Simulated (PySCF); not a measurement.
# C₂H₇GaS: NMR shifts at several levels of theory

Aim: compute the NMR shifts of C₂H₇GaS (`C[S][GaH][CH3]`) at several levels, and see how far they spread and what each costs.

The runs use PySCF 2.14.0, with density-fitted response routines of our own; the level of theory stands in each step. All values are computed, except where a source is named. Atoms count from 0, in the outputs and in this text.

## (1) The molecule as given

11 atoms, charge 0, multiplicity 1; geometry from: GFN2-xTB. The atoms were then displaced at random by about 0.01 Å, so the start is not that level's minimum.

Bonds of the start (Å): C0–S1 1.80, S1–Ga2 2.23, Ga2–C3 2.08, C0–H4 1.09, C0–H5 1.11, C0–H6 1.11, Ga2–H7 1.59, C3–H8 1.09, C3–H9 1.09, C3–H10 1.06.

## (2) Relaxing the molecule at PBE0-D3(BJ)/def2-SVP

What the job is given:

```
{"job": {"xc": "PBE0", "basis": "def2-SVP", "d3": "d3bj", "grid": 1, "shake": 0.01, "kind": "geom"}, "charge": 0, "multiplicity": 1}
C     -2.479390    -0.143620     0.295810
S     -1.005300    -0.917480     0.986750
Ga     0.563030     0.208380    -0.135990
C      2.590970    -0.067600     0.259330
H     -3.150730    -0.910270    -0.094270
H     -3.002580     0.430760     1.085560
H     -2.215500     0.561410    -0.518490
H     -0.028120     1.218850    -1.210390
H      2.723020    -1.127750     0.481670
H      2.845580     0.483110     1.169100
H      3.197130     0.238370    -0.549820
```

The run is started by

```console
> OMP_NUM_THREADS=1 python probes_run.py task.json out
```

This one command runs all jobs of the session in turn.

Output:

```text
step   0  E = -2402.57761718  max force = 0.049809
step   1  E = -2402.58384701  max force = 0.006340
step   2  E = -2402.58415064  max force = 0.000974
step   3  E = -2402.58418395  max force = 0.000581
step   4  E = -2402.58419023  max force = 0.000275
optimisation converged
```

It took 42 s on 1 thread of Arm Neoverse N1, shared host; peak memory 0.45 GiB.

Step by step:

| step | energy from step 0 (eV) | largest force component (eV/Å) |
| --- | --- | --- |
| 0 | 0.0000 | 2.5613 |
| 1 | -0.1695 | 0.3260 |
| 2 | -0.1778 | 0.0501 |
| 3 | -0.1787 | 0.0299 |
| 4 | -0.1789 | 0.0141 |

Distances of close pairs at the start and the end, largest changes first:

| bond | before (Å) | after (Å) | change (Å) |
| --- | --- | --- | --- |
| Ga2–C3 | 2.084 | 1.961 | -0.124 |
| C3–H10 | 1.056 | 1.099 | +0.043 |
| S1–Ga2 | 2.233 | 2.200 | -0.034 |
| C0–S1 | 1.803 | 1.824 | +0.021 |
| Ga2–H7 | 1.589 | 1.571 | -0.018 |
| C0–H6 | 1.109 | 1.099 | -0.010 |
| C0–H5 | 1.108 | 1.099 | -0.009 |
| C3–H8 | 1.091 | 1.100 | +0.009 |

The final coordinates are the input of the step that follows.

| at the end point | value |
| --- | --- |
| point group (found at 0.08 Å tolerance) | C1 |
| rotational constants (GHz, main isotopes) | 10.103, 1.892, 1.627 |
| dipole moment (D) | 1.07 |

## (3) Nuclear shieldings: HF/pcSseg-2

What the job is given:

```
{"job": {"kind": "nmr", "xc": "HF", "basis": "pcSseg-2", "pop": false}, "charge": 0, "multiplicity": 1}
C     -2.474591    -0.120290     0.284886
S     -0.922990    -0.809613     0.950548
Ga     0.633706     0.280219    -0.157646
C      2.499998    -0.124931     0.286025
H     -3.106999    -0.946966    -0.066831
H     -3.005375     0.418555     1.081777
H     -2.288233     0.568016    -0.550996
H      0.098600     1.307530    -1.219345
H      2.628361    -1.195100     0.505664
H      2.794995     0.438902     1.185657
H      3.179992     0.157707    -0.530295
```

With the program's defaults for keys left out, this is: GIAO HF/pcSseg-2 NMR shielding, non-relativistic, gas phase.

Output:

```text
final grid: 85056 points
cycle   1  E = -2400.6143797360  dE = -4.356e-01  |g| = 6.529e-01  |ddm| = 2.154e+00
cycle   2  E = -2400.6628986834  dE = -4.852e-02  |g| = 4.937e-01  |ddm| = 5.397e-01
cycle   3  E = -2400.6810437893  dE = -1.815e-02  |g| = 6.947e-02  |ddm| = 1.684e-01
cycle   4  E = -2400.6823892867  dE = -1.345e-03  |g| = 2.191e-02  |ddm| = 8.525e-02
cycle   5  E = -2400.6825534574  dE = -1.642e-04  |g| = 5.800e-03  |ddm| = 2.522e-02
cycle   6  E = -2400.6825713536  dE = -1.790e-05  |g| = 1.468e-03  |ddm| = 1.034e-02
cycle   7  E = -2400.6825730807  dE = -1.727e-06  |g| = 5.938e-04  |ddm| = 3.255e-03
cycle   8  E = -2400.6825732862  dE = -2.055e-07  |g| = 1.599e-04  |ddm| = 1.091e-03
cycle   9  E = -2400.6825733045  dE = -1.833e-08  |g| = 3.910e-05  |ddm| = 3.306e-04
cycle  10  E = -2400.6825733057  dE = -1.122e-09  |g| = 1.051e-05  |ddm| = 8.168e-05
cycle  11  E = -2400.6825733057  dE = -7.003e-11  |g| = 3.410e-06  |ddm| = 1.947e-05
converged SCF energy = -2400.6825733057

GIAO shielding tensors (ppm)
atom      isotropic    diamagn.    paramagn.     s11        s22        s33       span
  0 C      176.522     236.706     -60.185    162.232    171.780    195.554     33.322
  1 S      631.282    1057.599    -426.317    491.326    693.509    709.009    217.683
  2 Ga    1354.978    2642.212   -1287.234   1236.666   1374.737   1453.531    216.865
  3 C      199.190     233.781     -34.591    190.765    199.825    206.980     16.215
  4 H       29.389      28.553       0.836     23.361     26.816     37.990     14.629
  5 H       29.384      28.620       0.764     23.383     26.827     37.943     14.561
  6 H       29.436      30.132      -0.696     23.104     29.258     35.947     12.842
  7 H       26.282      30.882      -4.600     20.837     21.886     36.123     15.286
  8 H       31.529      28.471       3.058     25.949     29.615     39.023     13.074
  9 H       31.790      28.034       3.756     26.798     28.736     39.836     13.039
 10 H       31.574      27.863       3.711     26.330     28.124     40.267     13.938
```

It took 43 s on 1 thread of Arm Neoverse N1, shared host; peak memory 1.1 GiB.

Shifts follow as δ = σ(reference) − σ, with reference shieldings (ppm) from runs at the same level and on the same kind of geometry: 1H TMS 31.68, 13C TMS 191.5, 33S CS2 522, 71Ga GaH4- 1831. The references are single molecules in the gas phase. Shifts against hydride references such as AlH4− lie on their own scale. Atoms listed in one row are averaged.

| atoms | environment | σ (ppm) | δ (ppm) |
| --- | --- | --- | --- |
| C0 | methyl carbon bonded to S | 176.5 | 15.0 |
| C3 | methyl carbon bonded to Ga | 199.2 | -7.7 |
| H7 | hydrogen on a Ga bonded to C, S | 26.28 | 5.40 |
| H4, H5, H6 | hydrogen on a methyl carbon bonded to S | 29.40 | 2.28 |
| H8, H9, H10 | hydrogen on a methyl carbon bonded to Ga | 31.63 | 0.05 |
| S1 | sulfur bonded to C, Ga | 631 | -109 |
| Ga2 | Ga bonded to C, S, H | 1355 | 476 |

## (4) Shielding tensors: LDA/pcSseg-2

Same as in step 3 but for these lines:

```diff
@@ -1,2 +1,2 @@
-{"job": {"kind": "nmr", "xc": "HF", "basis": "pcSseg-2", "pop": false}, "charge": 0, "multiplicity": 1}
+{"job": {"kind": "nmr", "xc": "LDA", "basis": "pcSseg-2", "pop": false}, "charge": 0, "multiplicity": 1}
 C     -2.474591    -0.120290     0.284886
```

Method: GIAO LDA/pcSseg-2 NMR shielding, non-relativistic, gas phase.

Output:

```text
coarse grid: 41400 points
cycle   1  E = -2398.2310635036  dE = -4.432e-01  |g| = 1.680e+00  |ddm| = 2.346e+00
cycle   2  E = -2397.5661283621  dE =  6.649e-01  |g| = 2.879e+00  |ddm| = 1.705e+00
cycle   3  E = -2398.4237543618  dE = -8.576e-01  |g| = 3.351e-01  |ddm| = 1.506e+00
cycle   4  E = -2398.4455806251  dE = -2.183e-02  |g| = 1.971e-01  |ddm| = 5.762e-01
cycle   5  E = -2398.4571805666  dE = -1.160e-02  |g| = 4.752e-02  |ddm| = 2.260e-01
cycle   6  E = -2398.4578223243  dE = -6.418e-04  |g| = 1.224e-02  |ddm| = 5.184e-02
cycle   7  E = -2398.4578546718  dE = -3.235e-05  |g| = 3.775e-03  |ddm| = 1.164e-02
cycle   8  E = -2398.4578578606  dE = -3.189e-06  |g| = 1.130e-03  |ddm| = 3.870e-03
final grid: 85056 points
cycle   9  E = -2398.4578159764  dE =  6.496e-07  |g| = 1.971e-03  |ddm| = 3.534e-03
cycle  10  E = -2398.4578130025  dE =  2.974e-06  |g| = 3.882e-03  |ddm| = 4.711e-03
cycle  11  E = -2398.4578170183  dE = -4.016e-06  |g| = 4.102e-04  |ddm| = 3.052e-03
cycle  12  E = -2398.4578170549  dE = -3.658e-08  |g| = 5.899e-05  |ddm| = 3.355e-04
cycle  13  E = -2398.4578170557  dE = -8.404e-10  |g| = 1.300e-05  |ddm| = 6.454e-05
converged SCF energy = -2398.4578170557

GIAO shielding tensors (ppm)
atom      isotropic    diamagn.    paramagn.     s11        s22        s33       span
  0 C      159.620     241.707     -82.087    138.134    151.449    189.275     51.141
  1 S      420.635    1057.736    -637.101    138.154    543.634    580.116    441.963
  2 Ga     936.872    2641.390   -1704.518    749.826    991.485   1069.306    319.480
  3 C      180.838     240.704     -59.866    163.243    184.423    194.848     31.604
  4 H       28.140      28.308      -0.169     22.574     25.761     36.084     13.511
  5 H       28.124      28.325      -0.201     22.583     25.738     36.050     13.467
  6 H       28.121      29.420      -1.299     22.750     27.908     33.703     10.953
  7 H       23.654      29.022      -5.369     18.614     19.427     32.920     14.305
  8 H       30.216      28.726       1.490     25.105     28.669     36.875     11.769
  9 H       30.580      28.382       2.198     25.906     27.890     37.945     12.040
 10 H       30.314      28.273       2.041     25.514     27.322     38.106     12.591
```

Wall time 60 s (1 thread of Arm Neoverse N1, shared host); peak memory 0.92 GiB.

Key values: δ C0 20.7, C3 -0.6, S1 63, Ga2 724, H7 7.12, H4 2.64 ppm (means over like atoms).

## (5) Nuclear shieldings: PBE/pcSseg-2

Same as in step 4 but for these lines:

```diff
@@ -1,2 +1,2 @@
-{"job": {"kind": "nmr", "xc": "LDA", "basis": "pcSseg-2", "pop": false}, "charge": 0, "multiplicity": 1}
+{"job": {"kind": "nmr", "xc": "PBE", "basis": "pcSseg-2", "pop": false}, "charge": 0, "multiplicity": 1}
 C     -2.474591    -0.120290     0.284886
```

With the program's defaults for keys left out, this is: GIAO PBE/pcSseg-2 NMR shielding, non-relativistic, gas phase.

Output:

```text
coarse grid: 41400 points
cycle   1  E = -2402.8151035021  dE = -4.480e-01  |g| = 1.567e+00  |ddm| = 2.307e+00
cycle   2  E = -2402.2420828773  dE =  5.730e-01  |g| = 2.677e+00  |ddm| = 1.659e+00
cycle   3  E = -2402.9969311885  dE = -7.548e-01  |g| = 2.845e-01  |ddm| = 1.407e+00
cycle   4  E = -2403.0116811102  dE = -1.475e-02  |g| = 1.762e-01  |ddm| = 5.071e-01
cycle   5  E = -2403.0212222522  dE = -9.541e-03  |g| = 3.695e-02  |ddm| = 2.028e-01
cycle   6  E = -2403.0216179721  dE = -3.957e-04  |g| = 9.842e-03  |ddm| = 4.218e-02
cycle   7  E = -2403.0216390736  dE = -2.110e-05  |g| = 2.977e-03  |ddm| = 9.627e-03
cycle   8  E = -2403.0216411086  dE = -2.035e-06  |g| = 8.395e-04  |ddm| = 3.024e-03
final grid: 85056 points
cycle   9  E = -2403.0216185092  dE =  2.660e-07  |g| = 1.396e-03  |ddm| = 3.014e-03
cycle  10  E = -2403.0216172326  dE =  1.277e-06  |g| = 2.582e-03  |ddm| = 3.136e-03
cycle  11  E = -2403.0216190407  dE = -1.808e-06  |g| = 2.399e-04  |ddm| = 1.984e-03
cycle  12  E = -2403.0216190544  dE = -1.376e-08  |g| = 3.147e-05  |ddm| = 1.981e-04
cycle  13  E = -2403.0216190547  dE = -2.392e-10  |g| = 9.909e-06  |ddm| = 3.820e-05
converged SCF energy = -2403.0216190547

GIAO shielding tensors (ppm)
atom      isotropic    diamagn.    paramagn.     s11        s22        s33       span
  0 C      158.318     240.568     -82.250    138.480    150.174    186.299     47.819
  1 S      462.050    1058.115    -596.065    230.875    563.516    591.760    360.885
  2 Ga    1029.994    2641.954   -1611.961    861.998   1100.676   1127.307    265.309
  3 C      180.989     239.321     -58.332    166.222    183.916    192.827     26.605
  4 H       28.592      28.324       0.268     23.097     26.216     36.462     13.364
  5 H       28.577      28.362       0.216     23.105     26.190     36.437     13.331
  6 H       28.580      29.816      -1.235     23.227     28.313     34.201     10.974
  7 H       24.491      29.925      -5.434     19.470     20.169     33.835     14.365
  8 H       30.704      28.958       1.745     25.696     29.193     37.221     11.525
  9 H       31.029      28.586       2.444     26.482     28.415     38.192     11.710
 10 H       30.808      28.367       2.441     26.116     27.840     38.467     12.352
```

Run time: 71 s. Hardware: 1 thread of Arm Neoverse N1, shared host; peak memory 1.1 GiB.

Key values: δ C0 21.1, C3 -1.6, S1 35, Ga2 647, H7 6.69, H4 2.59 ppm (means over like atoms).

## (6) NMR shieldings: BLYP/pcSseg-2

Same as in step 5 but for these lines:

```diff
@@ -1,2 +1,2 @@
-{"job": {"kind": "nmr", "xc": "PBE", "basis": "pcSseg-2", "pop": false}, "charge": 0, "multiplicity": 1}
+{"job": {"kind": "nmr", "xc": "BLYP", "basis": "pcSseg-2", "pop": false}, "charge": 0, "multiplicity": 1}
 C     -2.474591    -0.120290     0.284886
```

With the program's defaults for keys left out, this is: GIAO BLYP/pcSseg-2 NMR shielding, non-relativistic, gas phase.

Output:

```text
coarse grid: 41400 points
cycle   1  E = -2403.4001840016  dE = -4.273e-01  |g| = 1.608e+00  |ddm| = 2.304e+00
cycle   2  E = -2402.7328786896  dE =  6.673e-01  |g| = 2.801e+00  |ddm| = 1.772e+00
cycle   3  E = -2403.5922805913  dE = -8.594e-01  |g| = 3.121e-01  |ddm| = 1.529e+00
cycle   4  E = -2403.6122411991  dE = -1.996e-02  |g| = 1.892e-01  |ddm| = 5.550e-01
cycle   5  E = -2403.6229391865  dE = -1.070e-02  |g| = 4.336e-02  |ddm| = 2.124e-01
cycle   6  E = -2403.6234844133  dE = -5.452e-04  |g| = 1.129e-02  |ddm| = 4.927e-02
cycle   7  E = -2403.6235101143  dE = -2.570e-05  |g| = 3.643e-03  |ddm| = 1.041e-02
cycle   8  E = -2403.6235131418  dE = -3.028e-06  |g| = 1.008e-03  |ddm| = 3.704e-03
final grid: 85056 points
cycle   9  E = -2403.6234707655  dE =  4.328e-07  |g| = 1.693e-03  |ddm| = 3.489e-03
cycle  10  E = -2403.6234687770  dE =  1.989e-06  |g| = 3.204e-03  |ddm| = 3.956e-03
cycle  11  E = -2403.6234715411  dE = -2.764e-06  |g| = 3.240e-04  |ddm| = 2.513e-03
cycle  12  E = -2403.6234715650  dE = -2.395e-08  |g| = 4.343e-05  |ddm| = 2.685e-04
cycle  13  E = -2403.6234715655  dE = -4.547e-10  |g| = 1.259e-05  |ddm| = 5.236e-05
converged SCF energy = -2403.6234715655

GIAO shielding tensors (ppm)
atom      isotropic    diamagn.    paramagn.     s11        s22        s33       span
  0 C      153.075     238.384     -85.308    132.686    144.848    181.691     49.005
  1 S      422.969    1058.250    -635.281    180.715    528.568    559.625    378.909
  2 Ga    1003.338    2641.021   -1637.683    820.993   1076.481   1112.542    291.550
  3 C      175.994     237.581     -61.587    161.076    178.463    188.441     27.365
  4 H       28.745      28.686       0.059     23.397     26.459     36.380     12.982
  5 H       28.730      28.711       0.019     23.402     26.424     36.365     12.963
  6 H       28.757      29.809      -1.052     23.630     28.468     34.172     10.543
  7 H       24.670      29.783      -5.113     19.625     20.433     33.953     14.328
  8 H       30.865      29.346       1.518     26.064     29.464     37.065     11.001
  9 H       31.177      29.041       2.137     26.835     28.699     37.998     11.163
 10 H       30.971      28.904       2.067     26.472     28.110     38.330     11.858
```

Wall time 71 s (1 thread of Arm Neoverse N1, shared host); peak memory 1.1 GiB.

In short: δ C0 21.9, C3 -1.0, S1 65, Ga2 657, H7 6.71, H4 2.63 ppm (means over like atoms).

## (7) NMR shieldings: BP86/pcSseg-2

Same as in step 6 but for these lines:

```diff
@@ -1,2 +1,2 @@
-{"job": {"kind": "nmr", "xc": "BLYP", "basis": "pcSseg-2", "pop": false}, "charge": 0, "multiplicity": 1}
+{"job": {"kind": "nmr", "xc": "BP86", "basis": "pcSseg-2", "pop": false}, "charge": 0, "multiplicity": 1}
 C     -2.474591    -0.120290     0.284886
```

Method: GIAO BP86/pcSseg-2 NMR shielding, non-relativistic, gas phase.

Output:

```text
coarse grid: 41400 points
cycle   1  E = -2403.7087969519  dE = -4.438e-01  |g| = 1.562e+00  |ddm| = 2.295e+00
cycle   2  E = -2403.1344790694  dE =  5.743e-01  |g| = 2.681e+00  |ddm| = 1.643e+00
cycle   3  E = -2403.8874301825  dE = -7.530e-01  |g| = 2.904e-01  |ddm| = 1.406e+00
cycle   4  E = -2403.9034096156  dE = -1.598e-02  |g| = 1.768e-01  |ddm| = 5.085e-01
cycle   5  E = -2403.9129267992  dE = -9.517e-03  |g| = 3.714e-02  |ddm| = 1.988e-01
cycle   6  E = -2403.9133215485  dE = -3.947e-04  |g| = 9.757e-03  |ddm| = 4.287e-02
cycle   7  E = -2403.9133420594  dE = -2.051e-05  |g| = 2.992e-03  |ddm| = 9.403e-03
cycle   8  E = -2403.9133440249  dE = -1.966e-06  |g| = 8.382e-04  |ddm| = 2.927e-03
final grid: 85056 points
cycle   9  E = -2403.9133070366  dE =  2.988e-07  |g| = 1.395e-03  |ddm| = 3.224e-03
cycle  10  E = -2403.9133058178  dE =  1.219e-06  |g| = 2.561e-03  |ddm| = 3.079e-03
cycle  11  E = -2403.9133076039  dE = -1.786e-06  |g| = 2.357e-04  |ddm| = 1.947e-03
cycle  12  E = -2403.9133076174  dE = -1.356e-08  |g| = 3.281e-05  |ddm| = 1.953e-04
cycle  13  E = -2403.9133076177  dE = -2.619e-10  |g| = 1.054e-05  |ddm| = 3.958e-05
converged SCF energy = -2403.9133076177

GIAO shielding tensors (ppm)
atom      isotropic    diamagn.    paramagn.     s11        s22        s33       span
  0 C      157.676     240.872     -83.196    137.973    149.640    185.415     47.443
  1 S      452.201    1058.250    -606.049    212.771    558.669    585.163    372.392
  2 Ga    1011.695    2641.969   -1630.274    835.236   1079.714   1120.136    284.899
  3 C      179.757     239.342     -59.585    164.672    182.723    191.876     27.203
  4 H       28.654      28.421       0.233     23.219     26.278     36.466     13.247
  5 H       28.639      28.460       0.179     23.232     26.250     36.436     13.204
  6 H       28.622      29.947      -1.325     23.277     28.359     34.230     10.952
  7 H       24.459      29.895      -5.435     19.446     20.154     33.778     14.332
  8 H       30.724      29.059       1.665     25.780     29.242     37.149     11.370
  9 H       31.049      28.700       2.349     26.557     28.460     38.129     11.572
 10 H       30.818      28.483       2.335     26.177     27.881     38.395     12.218
```

Wall time 69 s (1 thread of Arm Neoverse N1, shared host); peak memory 1.1 GiB.

Key values: δ C0 21.5, C3 -0.6, S1 43, Ga2 653, H7 6.77, H4 2.60 ppm (means over like atoms).

## (8) NMR shieldings: OPBE/pcSseg-2

Same as in step 7 but for these lines:

```diff
@@ -1,2 +1,2 @@
-{"job": {"kind": "nmr", "xc": "BP86", "basis": "pcSseg-2", "pop": false}, "charge": 0, "multiplicity": 1}
+{"job": {"kind": "nmr", "xc": "OPBE", "basis": "pcSseg-2", "pop": false}, "charge": 0, "multiplicity": 1}
 C     -2.474591    -0.120290     0.284886
```

Level: GIAO OPBE/pcSseg-2 NMR shielding, non-relativistic, gas phase.

Output:

```text
coarse grid: 41400 points
cycle   1  E = -2403.9429663208  dE = -5.283e-01  |g| = 1.177e+00  |ddm| = 2.334e+00
cycle   2  E = -2403.6311115390  dE =  3.119e-01  |g| = 1.921e+00  |ddm| = 1.419e+00
cycle   3  E = -2404.0688488583  dE = -4.377e-01  |g| = 2.144e-01  |ddm| = 1.098e+00
cycle   4  E = -2404.0751281035  dE = -6.279e-03  |g| = 1.244e-01  |ddm| = 3.369e-01
cycle   5  E = -2404.0797894821  dE = -4.661e-03  |g| = 2.099e-02  |ddm| = 1.369e-01
cycle   6  E = -2404.0799181546  dE = -1.287e-04  |g| = 6.153e-03  |ddm| = 2.579e-02
cycle   7  E = -2404.0799270803  dE = -8.926e-06  |g| = 1.595e-03  |ddm| = 6.898e-03
final grid: 85056 points
cycle   8  E = -2404.0799456034  dE =  3.535e-07  |g| = 2.075e-03  |ddm| = 4.634e-03
cycle   9  E = -2404.0799435670  dE =  2.036e-06  |g| = 3.479e-03  |ddm| = 5.161e-03
cycle  10  E = -2404.0799467565  dE = -3.190e-06  |g| = 5.301e-04  |ddm| = 3.281e-03
cycle  11  E = -2404.0799467941  dE = -3.760e-08  |g| = 7.485e-05  |ddm| = 2.863e-04
cycle  12  E = -2404.0799467954  dE = -1.248e-09  |g| = 1.287e-05  |ddm| = 6.868e-05
cycle  13  E = -2404.0799467954  dE = -4.002e-11  |g| = 4.436e-06  |ddm| = 1.560e-05
converged SCF energy = -2404.0799467954

GIAO shielding tensors (ppm)
atom      isotropic    diamagn.    paramagn.     s11        s22        s33       span
  0 C      164.244     242.829     -78.585    146.760    155.493    190.479     43.719
  1 S      542.507    1058.926    -516.419    374.131    622.975    630.415    256.284
  2 Ga    1125.361    2645.086   -1519.724    993.455   1174.029   1208.600    215.145
  3 C      187.425     240.451     -53.026    175.496    189.687    197.093     21.597
  4 H       28.737      27.780       0.957     23.101     26.244     36.866     13.765
  5 H       28.725      27.855       0.869     23.106     26.229     36.839     13.733
  6 H       28.706      30.020      -1.315     23.071     28.383     34.663     11.593
  7 H       24.932      30.793      -5.861     20.022     20.337     34.437     14.415
  8 H       30.843      28.438       2.405     25.658     29.220     37.652     11.994
  9 H       31.151      27.970       3.181     26.457     28.432     38.564     12.106
 10 H       30.970      27.543       3.426     26.153     27.872     38.884     12.731
```

It took 71 s on 1 thread of Arm Neoverse N1, shared host; peak memory 1.1 GiB.

This run: δ C0 20.2, C3 -3.0, S1 -25, Ga2 570, H7 6.27, H4 2.48 ppm (means over like atoms).

(Continued in part 2 of 2.)
